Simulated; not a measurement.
# Ta2NbO3: one candidate of a structure search, part 2 of 3

Aim: relax a trial structure of Ta2NbO3 and see where it ends.

DFT PBE, scalar-relativistic, plane waves, PAW. The steps go on from the part before.

## Step 4: A loose first relaxation

Input file input.yaml:

```yaml
crystal:
  lattice:
    - [5.16321032, 0.0, 0.0]
    - [-2.58160516, 4.4714713, 0.0]
    - [0.0, 0.0, 3.06326699]
  atoms:
    - { symbol: Ta, position: [0.33333333, 0.66666667, 0.0] }
    - { symbol: Ta, position: [0.66666667, 0.33333333, 0.0] }
    - { symbol: Nb, position: [0.0, 0.0, 0.0] }
    - { symbol: O, position: [0.5, 0.0, 0.5] }
    - { symbol: O, position: [0.5, 0.5, 0.5] }
    - { symbol: O, position: [0.0, 0.5, 0.5] }
basis:
  ecutwfc: 420
kpoints:
  mp_grid: { grid: [6, 6, 6] }
hamiltonian:
  xc: pbe
scf:
  occupations: { method: gaussian, width: 0.1 }
  lower_state_search: "off"
output:
  forces: true
  stress: true
  eigenvalues: true
relax:
  adjacent_minimum: "off"
  f_tol: 0.04
  max_steps: 70
  cell: { stress_tol: 0.4 }
```

Started as:

```
> dft run input.yaml --threads 1 --pin off --max-ram 2560MiB --backend cpu --events-out ev --progress --plain --runs-dir out
```

Output:

```text
Warning: RAYON_NUM_THREADS=1 ignored (pool sized by the plan → 1); use --threads N
Engine: dft, x86_64-unknown-linux-gnu
Pseudopotentials: kind: paw
Pseudopotential: Ta, paw, valence charge 13, recommended cutoff 420 eV (normal), Ta.paw
Pseudopotential: Nb, paw, valence charge 13, recommended cutoff 420 eV (normal), Nb.paw
Pseudopotential: O, paw, valence charge 6, recommended cutoff 420 eV (normal), O.paw
Functional definition: PBE
  parameter kappa = 0.804
  parameter beta = 0.06672455060314922
  exchange = pbe_x(kappa = kappa, mu = beta*pi^2/3)
  correlation = pbe_c(beta = beta)
Crystal: 6 atoms, lattice volume = 70.722 Å³
Basis set: ecut = 420 eV, 1361 PW (Γ), exchange–correlation on 72×72×48 points (8 copies of the dense FFT grid, shifted against one another)
Bands: 35, of which v1, the nominal top of the filled ones, is band 29 counted from 1 (28 counted from 0)
Symmetry: 24 space group operations
Space group: P6/mmm (ITA 191), of the structure as read, at distance tolerance 4.1e-5 Å
k-points: 28 of 216
Non-local potential: Ta, projectors of the file, l = 0: 3, l = 1: 2, l = 2: 2, l = 3: 1
Non-local potential: Nb, projectors of the file, l = 0: 3, l = 1: 2, l = 2: 2, l = 3: 1
Non-local potential: O, projectors of the file, l = 0: 2, l = 1: 2, l = 2: 1
PAW form: soft (Blöchl's): semilocal exchange-correlation on the pseudo side does not see the compensation charge
PAW one-centre angular grid: Ta, 590 points (default); XC on 64 Gauss nodes
PAW one-centre angular grid: Nb, 590 points (default); XC on 64 Gauss nodes
PAW one-centre angular grid: O, 110 points (default); XC on 64 Gauss nodes
Initial density: superposition of atomic densities (neutral atoms: chi_scale 0, normalization atom), corrected by the library's trained network
Initial wavefunctions: pseudopotential atomic-orbital guess
Functional: x = pbe(κ = 0.804, μ = 0.2195149727645171), c = pbe(β = 0.06672455060314922)
SCF iter   1: F=—  HF=-26117.592931 eV  |F-HF|=—  |Δ(HF+E_count)|=         —  Δρ=1.41e-2  dr2=1.52e-1  ethr=1.77e-3  ⟨swp⟩=5.1  Hψ=3906  notcnv=0
preconditioner: auto → Kerker (q_TF=auto, 2.632 Å⁻¹)  [metal: Δε(μ)=0.022 eV  Ē_g=9.801 eV  σ=0.100 eV  W_gap=0.13  n_scr=26 (ndim 8)  ℏωp=25.4 eV  f_vac=0.000  D(μ)=5.62/eV (n_scr^D=68)]
SCF iter   2: F=—  HF=-26117.571788 eV  |F-HF|=—  |Δ(HF+E_count)|=   2.11e-2  Δρ=6.25e-3  dr2=2.98e-2  ethr=2.66e-4  ⟨swp⟩=1.0  Hψ=1204  notcnv=0
SCF iter   3: F=—  HF=-26117.567521 eV  |F-HF|=—  |Δ(HF+E_count)|=   4.27e-3  Δρ=1.18e-3  dr2=1.14e-3  ethr=5.23e-5  ⟨swp⟩=2.0  Hψ=1059  notcnv=0
SCF iter   4: F=—  HF=-26117.567370 eV  |F-HF|=—  |Δ(HF+E_count)|=   1.51e-4  Δρ=2.74e-4  dr2=4.52e-5  ethr=2.01e-6  ⟨swp⟩=2.3  Hψ=1480  notcnv=0
SCF iter   5: F=—  HF=-26117.567400 eV  |F-HF|=—  |Δ(HF+E_count)|=   3.00e-5  Δρ=5.90e-5  dr2=2.20e-6  ethr=7.92e-8  ⟨swp⟩=2.0  Hψ=1487  notcnv=0
SCF iter   6: F=—  HF=-26117.567400 eV  |F-HF|=—  |Δ(HF+E_count)|=   3.51e-7  Δρ=1.12e-5  dr2=1.25e-7  ethr=3.86e-9  ⟨swp⟩=2.0  Hψ=1115  notcnv=0
SCF iter   7: F=-26117.567400 eV  HF=-26117.567400 eV  |F-HF|=3.26e-9  |Δ(HF+E_count)|=   2.23e-8  Δρ=2.52e-6  dr2=6.62e-9  ethr=1.75e-10  ⟨swp⟩=8.1  Hψ=3619  notcnv=0
SCF 1 converged in 7 iterations: F = -26117.567400 eV  dr2 = 6.62e-9
relax step   1: F+E_penalty+E_count = -26117.56740024 eV  Δ(F+E_penalty+E_count) = +0.000e0 eV  max|allowed force component| = 2.776e-17 eV/Å  Δτ_max = 0.0000 Å  P = +12.033 GPa  Ω = 70.722 Å³  (7 SCF iters, dr2 threshold 1.00e-7 eV, accepted)
Crystal: 6 atoms, lattice volume = 73.510 Å³
Basis set: ecut = 420 eV, 1433 PW (Γ), exchange–correlation on 72×72×48 points (8 copies of the dense FFT grid, shifted against one another)
Initial density: handed on by an earlier stage of this run
Initial wavefunctions: those handed on with the density
iter 1 solved again at ethr=1.49e-3 eV; its pass at ethr=3.10e-3 eV (dr2=8.51e-1 eV) is discarded
SCF iter   1: F=—  HF=-26117.868654 eV  |F-HF|=—  |Δ(HF+E_count)|=         —  Δρ=1.93e-2  dr2=8.52e-1  ethr=1.49e-3  ⟨swp⟩=1.1  Hψ=5687  notcnv=0
preconditioner: auto → Kerker (q_TF=auto, 2.615 Å⁻¹)  [metal: Δε(μ)=0.026 eV  Ē_g=9.327 eV  σ=0.100 eV  W_gap=0.14  n_scr=26 (ndim 8)  ℏωp=24.9 eV  f_vac=0.000  D(μ)=5.61/eV (n_scr^D=56)]
SCF iter   2: F=—  HF=-26117.806371 eV  |F-HF|=—  |Δ(HF+E_count)|=   6.23e-2  Δρ=8.95e-3  dr2=1.98e-1  ethr=1.49e-3  ⟨swp⟩=1.1  Hψ=983  notcnv=0
SCF iter   3: F=—  HF=-26117.786910 eV  |F-HF|=—  |Δ(HF+E_count)|=   1.95e-2  Δρ=1.80e-3  dr2=4.59e-3  ethr=3.48e-4  ⟨swp⟩=1.9  Hψ=1086  notcnv=0
SCF iter   4: F=—  HF=-26117.786061 eV  |F-HF|=—  |Δ(HF+E_count)|=   8.49e-4  Δρ=5.93e-4  dr2=3.38e-4  ethr=8.06e-6  ⟨swp⟩=2.2  Hψ=1430  notcnv=0
SCF iter   5: F=—  HF=-26117.786017 eV  |F-HF|=—  |Δ(HF+E_count)|=   4.37e-5  Δρ=1.78e-4  dr2=2.09e-5  ethr=5.94e-7  ⟨swp⟩=2.0  Hψ=1269  notcnv=0
SCF iter   6: F=—  HF=-26117.786014 eV  |F-HF|=—  |Δ(HF+E_count)|=   2.97e-6  Δρ=3.51e-5  dr2=9.00e-7  ethr=3.66e-8  ⟨swp⟩=2.0  Hψ=1388  notcnv=0
SCF iter   7: F=-26117.786014 eV  HF=-26117.786014 eV  |F-HF|=8.54e-9  |Δ(HF+E_count)|=   6.10e-9  Δρ=8.22e-6  dr2=4.63e-8  ethr=1.05e-9  ⟨swp⟩=6.8  Hψ=3931  notcnv=0
SCF 2 converged in 7 iterations: F = -26117.786014 eV  dr2 = 4.63e-8
relax step   2: F+E_penalty+E_count = -26117.78601401 eV  Δ(F+E_penalty+E_count) = -2.186e-1 eV  max|allowed force component| = 9.252e-17 eV/Å  Δτ_max = 0.0000 Å  P = +0.235 GPa  Ω = 73.510 Å³  energy of the carried Pulay correction = -8.756e-3 eV  (7 SCF iters, dr2 threshold 6.00e-7 eV, accepted)
Crystal: 6 atoms, lattice volume = 73.888 Å³
Basis set: ecut = 420 eV, 1445 PW (Γ), exchange–correlation on 72×72×48 points (8 copies of the dense FFT grid, shifted against one another)
iter 1 solved again at ethr=2.34e-5 eV; its pass at ethr=3.10e-3 eV (dr2=1.33e-2 eV) is discarded
SCF iter   1: F=—  HF=-26117.786067 eV  |F-HF|=—  |Δ(HF+E_count)|=         —  Δρ=2.45e-3  dr2=1.31e-2  ethr=2.34e-5  ⟨swp⟩=1.0  Hψ=4786  notcnv=0
preconditioner: auto → Kerker (q_TF=auto, 2.613 Å⁻¹)  [metal: Δε(μ)=0.070 eV  Ē_g=9.226 eV  σ=0.100 eV  W_gap=0.36  n_scr=26 (ndim 8)  ℏωp=24.8 eV  f_vac=0.000  D(μ)=5.56/eV (n_scr^D=56)]
SCF iter   2: F=—  HF=-26117.785011 eV  |F-HF|=—  |Δ(HF+E_count)|=   1.06e-3  Δρ=1.20e-3  dr2=3.34e-3  ethr=2.31e-5  ⟨swp⟩=1.0  Hψ=980  notcnv=0
SCF iter   3: F=—  HF=-26117.784589 eV  |F-HF|=—  |Δ(HF+E_count)|=   4.23e-4  Δρ=2.26e-4  dr2=7.18e-5  ethr=5.85e-6  ⟨swp⟩=1.5  Hψ=1003  notcnv=0
SCF iter   4: F=—  HF=-26117.784594 eV  |F-HF|=—  |Δ(HF+E_count)|=   5.49e-6  Δρ=9.80e-5  dr2=6.72e-6  ethr=1.26e-7  ⟨swp⟩=2.1  Hψ=1316  notcnv=0
iter 5 did not close the SCF: its close was put off for the readings that it lacked (scf_convergence_deferred on its scf_iter line)
SCF iter   5: F=-26117.784593 eV  HF=-26117.784593 eV  |F-HF|=7.93e-9  |Δ(HF+E_count)|=   1.11e-6  Δρ=2.57e-5  dr2=4.11e-7  ethr=1.18e-8  ⟨swp⟩=2.0  Hψ=1379  notcnv=0
SCF iter   6: F=-26117.784593 eV  HF=-26117.784593 eV  |F-HF|=3.98e-9  |Δ(HF+E_count)|=   9.25e-8  Δρ=5.57e-6  dr2=1.53e-8  ethr=7.22e-10  ⟨swp⟩=2.6  Hψ=3615  notcnv=0
SCF 3 converged in 6 iterations: F = -26117.784593 eV  dr2 = 1.53e-8
relax step   3: F+E_penalty+E_count = -26117.78459317 eV  Δ(F+E_penalty+E_count) = +1.421e-3 eV  max|allowed force component| = 6.785e-17 eV/Å  Δτ_max = 0.0000 Å  P = -0.746 GPa  Ω = 73.888 Å³  energy of the carried Pulay correction = -1.014e-2 eV  (6 SCF iters, dr2 threshold 6.00e-7 eV, rejected (line search))
[... 11 lines left out ...]
relax step   4: F+E_penalty+E_count = -26117.78673132 eV  Δ(F+E_penalty+E_count) = -7.173e-4 eV  max|allowed force component| = 3.007e-17 eV/Å  Δτ_max = 0.0000 Å  P = +0.008 GPa  Ω = 73.613 Å³  energy of the carried Pulay correction = -9.156e-3 eV  (7 SCF iters, accepted)
[... 11 lines left out ...]
relax step   5: F+E_penalty+E_count = -26117.80149884 eV  Δ(F+E_penalty+E_count) = -1.477e-2 eV  max|allowed force component| = 3.855e-18 eV/Å  Δτ_max = 0.0000 Å  P = +0.323 GPa  Ω = 73.613 Å³  stress off target by 4.48e-1 GPa  SCF on the basis re-selected at this cell (its energy is not comparable with the rows above)  (6 SCF iters)
[... 13 lines left out ...]
relax step   6: F+E_penalty+E_count = -26117.80129255 eV  Δ(F+E_penalty+E_count) = +2.063e-4 eV  max|allowed force component| = 1.180e-16 eV/Å  Δτ_max = 0.0000 Å  P = +0.011 GPa  Ω = 73.710 Å³  energy of the carried Pulay correction = -3.190e-4 eV  (6 SCF iters, dr2 threshold 5.02e-7 eV, accepted)
iter 1 solved again at ethr=7.12e-8 eV; its pass at ethr=3.10e-3 eV (dr2=4.06e-5 eV) is discarded
SCF iter   1: F=—  HF=-26117.801607 eV  |F-HF|=—  |Δ(HF+E_count)|=         —  Δρ=1.16e-5  dr2=1.56e-8  ethr=7.12e-8  ⟨swp⟩=3.0  Hψ=6466  notcnv=0
preconditioner: auto → Kerker (q_TF=auto, 2.614 Å⁻¹)  [metal: Δε(μ)=0.060 eV  Ē_g=9.224 eV  σ=0.100 eV  W_gap=0.31  n_scr=26 (ndim 8)  ℏωp=24.8 eV  f_vac=0.000  D(μ)=5.40/eV (n_scr^D=56)]
SCF iter   2: F=—  HF=-26117.801623 eV  |F-HF|=—  |Δ(HF+E_count)|=   1.60e-5  Δρ=5.54e-6  dr2=2.93e-9  ethr=2.73e-11  ⟨swp⟩=2.8  Hψ=1868  notcnv=0
iter 3 did not close the SCF: its close was put off for the readings that it lacked (scf_convergence_deferred on its scf_iter line)
SCF iter   3: F=-26117.801623 eV  HF=-26117.801623 eV  |F-HF|=2.58e-10  |Δ(HF+E_count)|=   5.30e-9  Δρ=1.35e-6  dr2=2.48e-10  ethr=5.14e-12  ⟨swp⟩=2.0  Hψ=1318  notcnv=0
iter 4 did not close the SCF: its close was put off for the readings that it lacked (scf_convergence_deferred on its scf_iter line)
SCF iter   4: F=-26117.801623 eV  HF=-26117.801623 eV  |F-HF|=1.46e-11  |Δ(HF+E_count)|=  3.35e-10  Δρ=8.14e-8  dr2=6.92e-12  ethr=1.00e-12  ⟨swp⟩=2.2  Hψ=1170  notcnv=0
iter 5 did not close the SCF: its close was put off for the readings that it lacked (scf_convergence_deferred on its scf_iter line)
SCF iter   5: F=-26117.801623 eV  HF=-26117.801623 eV  |F-HF|=3.64e-12  |Δ(HF+E_count)|=  3.64e-12  Δρ=1.78e-8  dr2=2.01e-13  ethr=1.00e-12  ⟨swp⟩=1.0  Hψ=980  notcnv=0
iter 6 did not close the SCF: its close was put off for the readings that it lacked (scf_convergence_deferred on its scf_iter line)
SCF iter   6: F=-26117.801623 eV  HF=-26117.801623 eV  |F-HF|=3.64e-12  |Δ(HF+E_count)|=  3.64e-12  Δρ=4.47e-9  dr2=2.29e-14  ethr=1.00e-12  ⟨swp⟩=1.0  Hψ=980  notcnv=0
SCF iter   7: F=-26117.801623 eV  HF=-26117.801623 eV  |F-HF|=3.64e-12  |Δ(HF+E_count)|=    0.00e0  Δρ=1.21e-9  dr2=1.40e-15  ethr=1.00e-12  ⟨swp⟩=1.0  Hψ=2072  notcnv=0
SCF 7 converged in 7 iterations: F = -26117.801623 eV  dr2 = 1.40e-15
relax step   7: F+E_penalty+E_count = -26117.80162309 eV  Δ(F+E_penalty+E_count) = -3.305e-4 eV  max|allowed force component| = 1.095e-16 eV/Å  Δτ_max = 0.0000 Å  P = +0.014 GPa  Ω = 73.710 Å³  stress off target by 2.06e-2 GPa  SCF on the basis re-selected at this cell (its energy is not comparable with the rows above)  (7 SCF iters)
basis re-selected at this cell: Δ(F+E_penalty+E_count) = -3.305e-4 eV, ΔP = +0.003 GPa vs the last step (what re-selecting the basis moved, of the pressure what is left beyond the Pulay correction that the steps carried, after the strain that the cell walked since its last selection, with what the two solves' SCF thresholds leave and, on support functions, any second-order correction that the steps lacked; it is no measure of the basis error at this ecutwfc). This SCF's stress stands 2.06e-2 GPa from its target on what of the cell is left free (relax.cell.stress_tol is 4.00e-1 GPa) and its largest allowed force component is 1.09e-16 eV/Å (relax.f_tol is 4.00e-2 eV/Å): within both
SCF converged after 7 iterations
Free energy (F): -26117.801623 eV
Harris-Foulkes:  -26117.801623 eV  (|F-HF|=3.64e-12)
Internal energy: -26117.774621 eV  (E = F + TS)
E sigma→0 (E₀):  -26117.788122 eV
Entropy (-TS):   -0.027003 eV (-4.500 meV/atom)
Fermi energy:    17.461374 eV
--- Per-component energies (eV) ---
  E_band       = -264.940288
  E_kinetic    = 1653.732570
  E_local      = -2701.714962  (includes V_loc(G=0)·N_el)
  E_nonlocal   = 294.998539
  E_hartree    = 915.408078
  E_xc         = -832.647220
  E_vxc        = -902.264994  (∫ρ·V_xc dr)
  E_paw        = -20340.862149  (= ΣΔE_a)
  E_vpaw       = -440.515110  (= ΣTr[D̂ρ^β])
  E_aug_tail   = 0.007513  (compensation charges beyond the density's cutoff)
  E_ewald      = -5106.696990
  E_smearing   = -0.027003  (= −TS)
  E_closure    = -0.000000  (closes the sum)
  Σ components = -26117.801623   (vs F -26117.801623, Δ=0.00e0)
--- Forces (eV/Å), atoms counted from 1 ---
  atom   1  Ta     0.00000000    -0.00000000     0.00000000
  atom   2  Ta    -0.00000000     0.00000000    -0.00000000
  atom   3  Nb    -0.00000000    -0.00000000     0.00000000
  atom   4  O      0.00000000     0.00000000     0.00000000
  atom   5  O     -0.00000000     0.00000000     0.00000000
  atom   6  O     -0.00000000     0.00000000     0.00000000
  max |Σ_I F_I| component: 9.25e-18 eV/Å
--- Stress (GPa, compression-positive) ---
        0.010812      -0.000000       0.000000
        0.000000       0.010812       0.000000
        0.000000       0.000000       0.020596
  P = ⅓ Tr σ = 0.0141 GPa (0.141 kbar)
--- Band table (eV; the first three rows and the last of 28) ---
  k-point 0: bands = ["-51.8966", "-51.8486", "-37.5247", "-18.5812", "-18.5812", "-18.5293", "-18.4024", "-18.1431", "-18.1431", "-13.6877", "-13.5311", "-13.5311", "-4.2340", "-2.3364", "-2.3364", "7.1538", "9.9495", "9.9495", "10.3279", "10.3279", "11.7737", "12.5357", "13.0224", "13.0224", "13.7338", "15.3094", "16.8467", "16.8467", "17.6345", "17.6345", "17.7508", "17.7508", "18.6514", "18.9432", "18.9432"]
  k-point 1: bands = ["-51.8933", "-51.8455", "-37.5179", "-18.6433", "-18.5601", "-18.5601", "-18.4874", "-18.1326", "-18.1326", "-13.7686", "-13.5225", "-13.5225", "-3.9164", "-2.4760", "-2.4760", "7.7542", "10.0299", "10.0299", "10.1255", "10.1255", "10.2786", "12.7339", "12.7339", "13.7863", "13.8235", "16.0729", "16.9707", "16.9707", "17.6699", "17.6699", "18.1662", "18.1662", "18.8561", "18.8561", "19.2944"]
  k-point 2: bands = ["-51.8867", "-51.8391", "-37.5044", "-18.8626", "-18.6535", "-18.5174", "-18.5174", "-18.1115", "-18.1115", "-13.9271", "-13.5052", "-13.5052", "-3.2485", "-2.7475", "-2.7475", "8.6568", "9.1324", "9.5961", "9.5961", "10.2070", "10.2070", "12.7113", "12.7113", "13.8954", "15.2696", "16.8195", "16.8195", "17.2137", "17.2137", "18.1188", "18.5429", "18.5429", "19.0516", "19.0516", "20.5983"]
  k-point 27: bands = ["-51.8597", "-51.8597", "-37.4982", "-18.8520", "-18.8520", "-18.5365", "-18.3035", "-18.3035", "-18.0417", "-14.0065", "-13.5011", "-13.5011", "-2.9029", "-2.8988", "-2.8988", "9.1935", "9.1935", "10.1124", "10.1124", "10.2492", "10.9577", "10.9929", "12.6302", "12.6302", "14.6013", "15.9939", "15.9939", "17.3288", "17.3288", "18.4377", "18.4377", "20.1889", "20.4498", "20.4498", "20.6514"]
--- Relaxed structure (5 steps of the walk, 4 accepted, 2 SCFs on fresh bases) ---
  F+E_penalty+E_count = -26117.80162309 eV   max|allowed force component| = 1.095e-16 eV/Å   (the final SCF, on the basis selected at the relaxed cell)
  cell:  # Å, volume = 73.7099 Å³
    - [5.150743880984795, -5.009572805537815e-36, 6.712827559420671e-34]
    - [-2.5753719404923974, 4.460675049320084, -3.529950472178473e-34]
    - [1.9615964333929267e-34, -1.1888463232684404e-35, 3.2081533363291923]
  atoms:
    - { symbol: Ta, position: [0.33333333333333337, 0.6666666666666667, 1.469327277672866e-34] }
    - { symbol: Ta, position: [0.6666666666666667, 0.33333333333333337, 1.4676899921930559e-34] }
    - { symbol: Nb, position: [-3.517745208335624e-34, 1.0541675849386252e-34, 6.822022832542212e-38] }
    - { symbol: O, position: [0.5, 9.061092896253795e-35, 0.5000000000000001] }
    - { symbol: O, position: [0.5, 0.5000000000000001, 0.5000000000000001] }
    - { symbol: O, position: [5.551115123125783e-17, 0.5000000000000001, 0.5000000000000001] }
```

Wall time 16 s (1 thread of Intel Xeon 6975P-C (Granite Rapids), shared host); peak memory 0.41 GiB.

The steps of the relaxation:

```csv
step,energy from step 1 (eV/cell),largest force component (eV/Å),pressure (GPa),volume (Å³)
1,0.0000,0.0000,12.03,70.72
2,-0.2186,0.0000,0.24,73.51
3,-0.2172,0.0000,-0.75,73.89
4,-0.2193,0.0000,0.01,73.61
5,-0.2341,0.0000,0.32,73.61
6,-0.2339,0.0000,0.01,73.71
7,-0.2342,0.0000,0.01,73.71
```

Step 1 is the start. Steps 5, 7 each repeat the geometry before them on a plane-wave basis chosen anew, so the energy can jump there without any move. Step 3 was tried and not accepted.

|  | before | after | change |
| --- | --- | --- | --- |
| a (Å) | 5.163 | 5.151 | -0.2 % |
| b (Å) | 5.163 | 5.151 | -0.2 % |
| c (Å) | 3.063 | 3.208 | +4.7 % |
| volume (Å³/atom) | 11.79 | 12.28 | +4.2 % |
| shortest distance (Å) | 2.137 | 2.187 | +2.3 % |
| space group (0.01 Å) | P6/mmm | P6/mmm | same |

Forces and stress were held to the start's 24 operations: a distortion of lower symmetry was not tested.

## Step 5: Spin check on a coarse mesh

Input file input.yaml:

```yaml
crystal:
  lattice:
    - [5.150743881, 0.0, 0.0]
    - [-2.5753719405, 4.4606750493, 0.0]
    - [0.0, 0.0, 3.2081533363]
  atoms:
    - { symbol: Ta, position: [0.3333333333, 0.6666666667, 0.0], spin: 1.0 }
    - { symbol: Ta, position: [0.6666666667, 0.3333333333, 0.0], spin: 1.0 }
    - { symbol: Nb, position: [0.0, 0.0, 0.0] }
    - { symbol: O, position: [0.5, 0.0, 0.5] }
    - { symbol: O, position: [0.5, 0.5, 0.5] }
    - { symbol: O, position: [0.0, 0.5, 0.5] }
basis:
  ecutwfc: 420
kpoints:
  mp_grid: { grid: [6, 6, 6] }
hamiltonian:
  xc: pbe
scf:
  occupations: { method: gaussian, width: 0.1 }
  lower_state_search: "off"
output:
  forces: true
  stress: true
  eigenvalues: true
  populations: true
magnetization:
  spin_polarized: true
```

Started as:

```
> dft run input.yaml --threads 1 --pin off --max-ram 2560MiB --backend cpu --events-out ev --progress --plain --runs-dir out
```

Output, shortened:

```text
[...]
SCF converged after 17 iterations
Magnetization: 0.0000 μB (28.5000 up, 28.5000 down)
Absolute magnetization: 0.0000 μB (∫|ρ↑−ρ↓|, with the PAW one-centre terms)
Spin contamination: 0.0000 ħ² per cell (⟨S²⟩ above its minimum at these occupations)
[...]
       -0.000000       0.010807       0.000000
        0.000000       0.000000       0.020599
  P = ⅓ Tr σ = 0.0141 GPa (0.141 kbar)
--- Band table (eV; the first three rows and the last of 56) ---
[...]
--- Löwdin populations: 6 sites ---
  site symbol       q [e]    m [muB]
     0     Ta     12.0029     0.0000
     1     Ta     12.0029     0.0000
     2     Nb     12.8343     0.0000
     3      O      6.6344     0.0000
     4      O      6.6344     0.0000
     5      O      6.6344     0.0000
  spilling = 0.004504 (of n_electrons = 57.000000)
```

It took 7 s on 1 thread of Intel Xeon 6975P-C (Granite Rapids), shared host; peak memory 0.45 GiB.

Per atom:

```csv
atom,Löwdin electrons
Ta1,12.00
Ta2,12.00
Nb3,12.83
O4,6.63
O5,6.63
O6,6.63
```

The Löwdin counts miss 0.26 of the 57 electrons, which the atomic orbitals do not span, so they are no charges.

The same cell is solved with trial moments on Ta. The largest site moment that stays is 0.00 μB and the cell's total 0.00 μB. The workflow keeps spin only above 0.25 μB on a site, so the next run goes without spin.

[end of part 2 of 3]
